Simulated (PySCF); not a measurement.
# FeH4Se4−: ligand-field states, spin distribution

Wanted: ligand-field states, spin distribution for FeH4Se4−.

Programs: PySCF 2.14.0, with routines of our own; each step states its level. All values are computed. Atoms count from 0.

## 1. The starting structure

9 atoms, charge -1, states of the metal's open shell are computed; geometry from: model start, shaken.

## 2. Optimising the geometry at PBE0-D3(BJ)/def2-SVP

Job settings and geometry (Å):

```
{"job": {"xc": "PBE0", "basis": "def2-SVP", "d3": "d3bj", "grid": 1, "maxiter": 45, "kind": "geom"}, "charge": -1, "metal": "Fe", "open_shell": "d5"}
Fe     0.000020     0.004480    -0.004110
Se     1.369400     1.375930     1.367880
H      0.485370     2.555180     1.502390
Se    -1.392060    -1.375410     1.388110
H     -0.482880    -2.549030     1.509330
Se    -1.372320     1.362590    -1.389620
H     -2.563590     0.465120    -1.537400
Se     1.379230    -1.401770    -1.378690
H      2.537430    -0.487270    -1.547520
```

The run is started by

```
$ OMP_NUM_THREADS=1 python lf_run.py task.json out
```

This one command runs all jobs of the session in turn.

The log of the run:

```text
step   0  E = -10869.84792369  max force = 0.014969
step   1  E = -10869.85191931  max force = 0.006333
step   2  E = -10869.85383896  max force = 0.002006
step   3  E = -10869.85430991  max force = 0.000862
step   4  E = -10869.85457276  max force = 0.000986
step   5  E = -10869.85522358  max force = 0.003100
step   6  E = -10869.85555085  max force = 0.002560
step   7  E = -10869.85624323  max force = 0.002100
step   8  E = -10869.85638523  max force = 0.000665
step   9  E = -10869.85648438  max force = 0.000400
step  10  E = -10869.85649530  max force = 0.000556
step  11  E = -10869.85644927  max force = 0.000207
step  12  E = -10869.85647400  max force = 0.000213
step  13  E = -10869.85648178  max force = 0.000236
step  14  E = -10869.85648444  max force = 0.000250
step  15  E = -10869.85648677  max force = 0.000270
step  16  E = -10869.85649105  max force = 0.000351
step  17  E = -10869.85649047  max force = 0.000298
optimisation converged
```

Wall time 17 min (1 thread of Arm Neoverse V2, shared host); peak memory 1.3 GiB.

Relaxation path: (the energy doesn't fall at every step)

```csv
step,energy from step 0 (eV),largest force component (eV/Å)
0,0.0000,0.7697
1,-0.1087,0.3257
2,-0.1610,0.1032
3,-0.1738,0.0443
4,-0.1809,0.0507
5,-0.1986,0.1594
6,-0.2075,0.1316
7,-0.2264,0.1080
8,-0.2303,0.0342
9,-0.2329,0.0206
10,-0.2332,0.0286
11,-0.2320,0.0106
12,-0.2327,0.0110
13,-0.2329,0.0121
14,-0.2329,0.0129
15,-0.2330,0.0139
16,-0.2331,0.0180
17,-0.2331,0.0153
```

Close pairs (by a distance rule), those that changed most:

```csv
bond,before (Å),after (Å),change (Å)
Fe0–Se1,2.375,2.419,+0.044
Fe0–Se5,2.376,2.419,+0.042
Se5–H6,1.499,1.474,-0.025
Se3–H4,1.490,1.474,-0.016
Fe0–Se7,2.402,2.417,+0.015
Fe0–Se3,2.404,2.417,+0.013
Se7–H8,1.485,1.474,-0.012
Se1–H2,1.480,1.474,-0.006
```

The next job starts from the end point, and lists it.

```csv
at the end point,value
point group (found at 0.08 Å tolerance),S4
"rotational constants (GHz, main isotopes)","0.400, 0.398, 0.398"
⟨S²⟩,8.765
```

## 3. Ligand-field states: state-averaged CASSCF in dichloromethane

Job settings and geometry (Å):

```
{"job": {"kind": "lf", "basis": {"metal": "x2c-TZVPall", "ligand": "x2c-SVPall"}, "nevpt": true, "solvent": "dichloromethane"}, "charge": -1, "metal": "Fe", "open_shell": "d5"}
Fe     0.000000     0.000000     0.000000
Se     1.398518     1.398518     1.390858
H      0.224148     1.859901     2.152009
Se    -1.398518    -1.398518     1.390858
H     -0.224148    -1.859901     2.152009
Se    -1.398518     1.398518    -1.390858
H     -1.859901     0.224148    -2.152009
Se     1.398518    -1.398518    -1.390858
H      1.859901    -0.224148    -2.152009
```

Level: state-averaged CASSCF of the metal d shell, SC-NEVPT2 on the averaged canonical orbitals, state-interaction spin-orbit coupling.

The log of the run:

```text
basis functions 196, electrons 167, active (5e, 5o)
stage 1: DIIS on the effective Fock matrix, level shift 0.30
cycle   1  E = -10975.0724978116  dE = -1.098e+04  max|g| = 3.324e+00
cycle   2  E = -10977.0223287368  dE = -1.950e+00  max|g| = 3.311e+00
cycle   3  E = -10976.2999720246  dE =  7.224e-01  max|g| = 3.506e+00
cycle   4  E = -10982.9654430740  dE = -6.665e+00  max|g| = 1.019e+00
cycle   5  E = -10983.9535112228  dE = -9.881e-01  max|g| = 4.023e-01
cycle   6  E = -10984.1871247708  dE = -2.336e-01  max|g| = 9.802e-02
cycle   7  E = -10984.2463338789  dE = -5.921e-02  max|g| = 1.596e-01
cycle   8  E = -10984.3192736934  dE = -7.294e-02  max|g| = 9.594e-02
cycle   9  E = -10984.2159155410  dE =  1.034e-01  max|g| = 2.685e-01
cycle  10  E = -10983.4518102165  dE =  7.641e-01  max|g| = 9.291e-01
cycle  11  E = -10982.1460208883  dE =  1.306e+00  max|g| = 1.307e+00
cycle  12  E = -10981.1125153040  dE =  1.034e+00  max|g| = 1.519e+00
cycle  13  E = -10980.7245607063  dE =  3.880e-01  max|g| = 1.643e+00
cycle  14  E = -10980.8467883401  dE = -1.222e-01  max|g| = 1.610e+00
cycle  15  E = -10981.0969367566  dE = -2.501e-01  max|g| = 1.540e+00
stage 2: quasi-Newton rotations from the point of smallest gradient
cycle  17  E = -10984.3680109308  dE = -4.874e-02  max|g| = 5.000e-02
cycle  19  E = -10984.3762646686  dE = -8.254e-03  max|g| = 3.074e-02
cycle  20  E = -10984.3804351495  dE = -4.170e-03  max|g| = 1.402e-02
cycle  21  E = -10984.3808529821  dE = -4.178e-04  max|g| = 3.311e-03
cycle  22  E = -10984.3809219835  dE = -6.900e-05  max|g| = 1.710e-03
cycle  23  E = -10984.3809286901  dE = -6.707e-06  max|g| = 5.220e-04
cycle  24  E = -10984.3809295124  dE = -8.223e-07  max|g| = 1.100e-04
cycle  25  E = -10984.3809295823  dE = -6.992e-08  max|g| = 6.965e-05
cycle  26  E = -10984.3809295924  dE = -1.008e-08  max|g| = 1.639e-05
cycle  27  E = -10984.3809295934  dE = -1.004e-09  max|g| = 7.607e-06
converged average energy = -10984.3809295934

 mult deg   label        CASSCF/cm-1   NEVPT2/cm-1
   6   1   6A                  0.0           0.0
   4   1   4A              26185.7       16200.6
   4   2   4E              27147.3       18899.1
   2   2   2E              38170.2       22828.1
   4   1   4B              28171.9       24004.0
   4   2   4E              28247.8       24069.0
   2   1   2B              38691.0       24325.9
   4   1   4A              29508.8       26542.2
   4   1   4B              29569.2       26576.9
   4   2   4E              35000.2       27042.1
   4   1   4A              29718.1       27234.6
   4   1   4B              34891.6       27395.6
   2   1   2B              38783.7       29558.2
   2   1   2A              39716.2       30476.8
   2   1   2B              39960.7       32035.2
   4   1   4B              37639.0       32687.8
   4   1   4A              37633.0       32952.6
   2   2   2E              40611.3       33522.3
   2   2   2E              40458.7       33895.8
   2   1   2A              40673.1       34631.3
   4   2   4E              36989.4       35673.9
   2   1   2B              40974.1       35987.1
   2   1   2A              45283.7       36505.7
   2   2   2E              44750.9       37091.2
   4   1   4A              38133.3       37307.8
   2   1   2B              44794.5       37459.2
   2   1   2B              45832.3       37508.4
   2   1   2A              47490.4       38518.1
   2   2   2E              47672.3       38638.9
   2   1   2A              42345.5       39358.5
   4   2   4E              48161.5       41277.5
   2   2   2E              49562.6       42280.5
   4   1   4A              48673.2       42493.0
   2   1   2B              50007.6       43643.5
   2   1   2A              52466.0       44189.6
   2   1   2A              51265.5       45071.6
   4   1   4B              52979.1       46030.0
   2   1   2B              52214.1       46044.5
   2   1   2A              52811.0       46274.7
   2   2   2E              51547.7       46559.1
   2   2   2E              56099.4       46667.5
   2   1   2B              50285.6       46699.8
   4   1   4B              51773.2       46939.7
   2   2   2E              53069.9       47507.0
   4   2   4E              52349.3       48158.2
   2   1   2A              53543.9       48597.7
   2   1   2B              55146.9       48973.5
   2   1   2B              56349.4       49182.5
   2   2   2E              54743.7       50108.9
   2   1   2B              54884.3       50192.3
   2   1   2A              57865.6       50809.4
   2   2   2E              58046.7       51132.5
   2   1   2A              55300.0       51417.5
   2   2   2E              55487.8       51929.3
   2   1   2A              62855.7       52036.0
   2   1   2B              58561.8       52148.7
   2   1   2A              56474.4       54336.9
   2   1   2A              70242.2       58970.5
   2   1   2B              70262.3       59071.3
   2   1   2B              60148.9       60411.1

spin-orbit levels / cm-1
      0.00  x2  6A 1.00
      0.72  x2  6A 1.00
      2.19  x2  6A 1.00
  16192.13  x2  4A 1.00
  16208.56  x2  4A 1.00
  18870.72  x2  4E 0.99
  18885.74  x2  4E 0.99
  18897.27  x2  4E 1.00
  18908.07  x2  4E 1.00
  22698.92  x2  2E 0.97
  22927.60  x2  2E 0.96
  23956.23  x2  4B 0.78 4E 0.22
  23971.16  x2  4B 0.65 4E 0.34
  24012.95  x2  4E 1.00
  24113.36  x2  4E 0.93 2B 0.05
  24124.07  x2  4E 0.64 4B 0.33
  24144.54  x2  4E 0.76 4B 0.20
  24388.97  x2  2B 0.91 4E 0.06
  26532.28  x2  4A 0.98
  26533.85  x2  4A 0.98
  26563.70  x2  4B 0.98
  26576.79  x2  4B 0.99
  26894.56  x2  4E 0.89 4B 0.09
  26991.02  x2  4E 0.95 4B 0.03
  27044.60  x2  4E 0.89 4B 0.10
  27146.17  x2  4E 0.97
  27226.56  x2  4A 0.97
  27232.49  x2  4A 1.00
  27445.47  x2  4B 0.89 4E 0.10
  27455.04  x2  4B 0.87 4E 0.13
```

Run time: 37 s. Hardware: 1 thread of Arm Neoverse V2, shared host; peak memory 0.69 GiB.

From this job:

```csv
quantity,value
spin-orbit constant ζ,347 cm⁻¹
```

Powder susceptibility:

```csv
T (K),χT (cm³ K/mol),μ(eff)
2,4.300,5.86
5,4.369,5.91
10,4.381,5.92
20,4.384,5.92
30,4.384,5.92
50,4.385,5.92
75,4.385,5.92
100,4.385,5.92
150,4.385,5.92
200,4.385,5.92
250,4.385,5.92
300,4.385,5.92
```

Orbitals, density, ELF and potential are computed afterwards from the orbital file.

The spin density lies nearest to Fe0 90 %.

(Continued in part 2 of 4.)
